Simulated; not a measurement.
GdO: band structure with RPBE

The system is GdO.

```xyz
2
Lattice="0.0000 2.7000 2.7000 2.7000 0.0000 2.7000 2.7000 2.7000 0.0000" Properties=species:S:1:pos:R:3 pbc="T T T"
Gd    0.0000    0.0000    0.0000
O     1.3500    1.3500    1.3500
```

The cell comes from a database or a generator and needn't be the stable form of this composition.

```json
{"Program": "unnamed code", "Task": "band structure", "Functional": "RPBE", "Potentials or basis": "built-in PAW", "Cutoff": "420 eV (not typed: the program's choice for these potentials)", "k mesh": "9 × 9 × 9", "Occupations": "fermi-dirac, width 0.05 eV", "Spin": "collinear spin, ferromagnetic start", "Starting moments": "[7.0, 0.0] μB", "Path": "[[\"G\", \"X\", \"W\", \"K\", \"G\", \"L\", \"U\", \"W\", \"L\", \"K\"], [\"U\", \"X\"]]", "Points for each segment of the path": "14"}
```

```json
{"Pressure": "2.1 GPa", "Band gap on the k mesh": "none (metal or under the smearing width)", "Net moment": "7.65 μB per cell", "Absolute moment": "7.67 μB per cell", "Site moments": "Gd +6.85; O -0.00 μB"}
```

Levels at the corners of the path, in eV from the Fermi level:
Spin up:
| point | band 13 | band 14 | band 15 | band 16 | band 17 | band 18 |
| --- | --- | --- | --- | --- | --- | --- |
| Γ | -4.66 | -4.66 | -4.66 | -2.21 | 2.60 | 2.60 |
| X | -4.63 | -4.14 | -4.14 | -0.95 | 1.05 | 4.17 |
| W | -4.83 | -4.17 | -4.13 | -0.96 | 0.75 | 3.34 |
| K | -4.77 | -4.24 | -4.12 | -0.96 | 1.16 | 2.85 |
| Γ | -4.66 | -4.66 | -4.66 | -2.21 | 2.60 | 2.60 |
| L | -4.61 | -4.54 | -4.54 | 0.15 | 2.46 | 2.46 |
| U | -4.77 | -4.24 | -4.12 | -0.96 | 1.16 | 2.85 |
| W | -4.83 | -4.17 | -4.13 | -0.96 | 0.75 | 3.34 |
| L | -4.61 | -4.54 | -4.54 | 0.15 | 2.46 | 2.46 |
| K | -4.77 | -4.24 | -4.12 | -0.96 | 1.16 | 2.85 |
| U | -4.77 | -4.24 | -4.12 | -0.96 | 1.16 | 2.85 |
| X | -4.63 | -4.14 | -4.14 | -0.95 | 1.05 | 4.17 |
Spin down:
| point | band 6 | band 7 | band 8 | band 9 | band 10 | band 11 |
| --- | --- | --- | --- | --- | --- | --- |
| Γ | -5.53 | -5.53 | -5.53 | -1.14 | 0.36 | 0.36 |
| X | -6.03 | -4.46 | -4.46 | 0.24 | 0.32 | 0.36 |
| W | -5.29 | -5.15 | -4.47 | 0.27 | 0.32 | 0.36 |
| K | -5.62 | -4.67 | -4.66 | 0.24 | 0.35 | 0.37 |
| Γ | -5.53 | -5.53 | -5.53 | -1.14 | 0.36 | 0.36 |
| L | -5.14 | -5.14 | -5.09 | 0.13 | 0.26 | 0.40 |
| U | -5.62 | -4.67 | -4.66 | 0.24 | 0.35 | 0.37 |
| W | -5.29 | -5.15 | -4.47 | 0.27 | 0.32 | 0.36 |
| L | -5.14 | -5.14 | -5.09 | 0.13 | 0.26 | 0.40 |
| K | -5.62 | -4.67 | -4.66 | 0.24 | 0.35 | 0.37 |
| U | -5.62 | -4.67 | -4.66 | 0.24 | 0.35 | 0.37 |
| X | -6.03 | -4.46 | -4.46 | 0.24 | 0.32 | 0.36 |

Wall time 7.6 s on 2 threads of Intel(R) Xeon(R) Processor @ 2.70GHz, with other jobs on the host, peak memory 0.42 GiB.

Caveat: spin-orbit coupling is left out, which moves the levels of the heavy elements; a cell with one magnetic atom can't hold antiferromagnetic order, which such compounds often take; without U or exact exchange the f levels are misplaced, which can close gaps and shift moments and volumes; the PAW data sets come from PBE, with cores solved anew for the run's functional, which leaves a small shift of forces and pressure. The state reached can hang on the start; a lower one may exist.
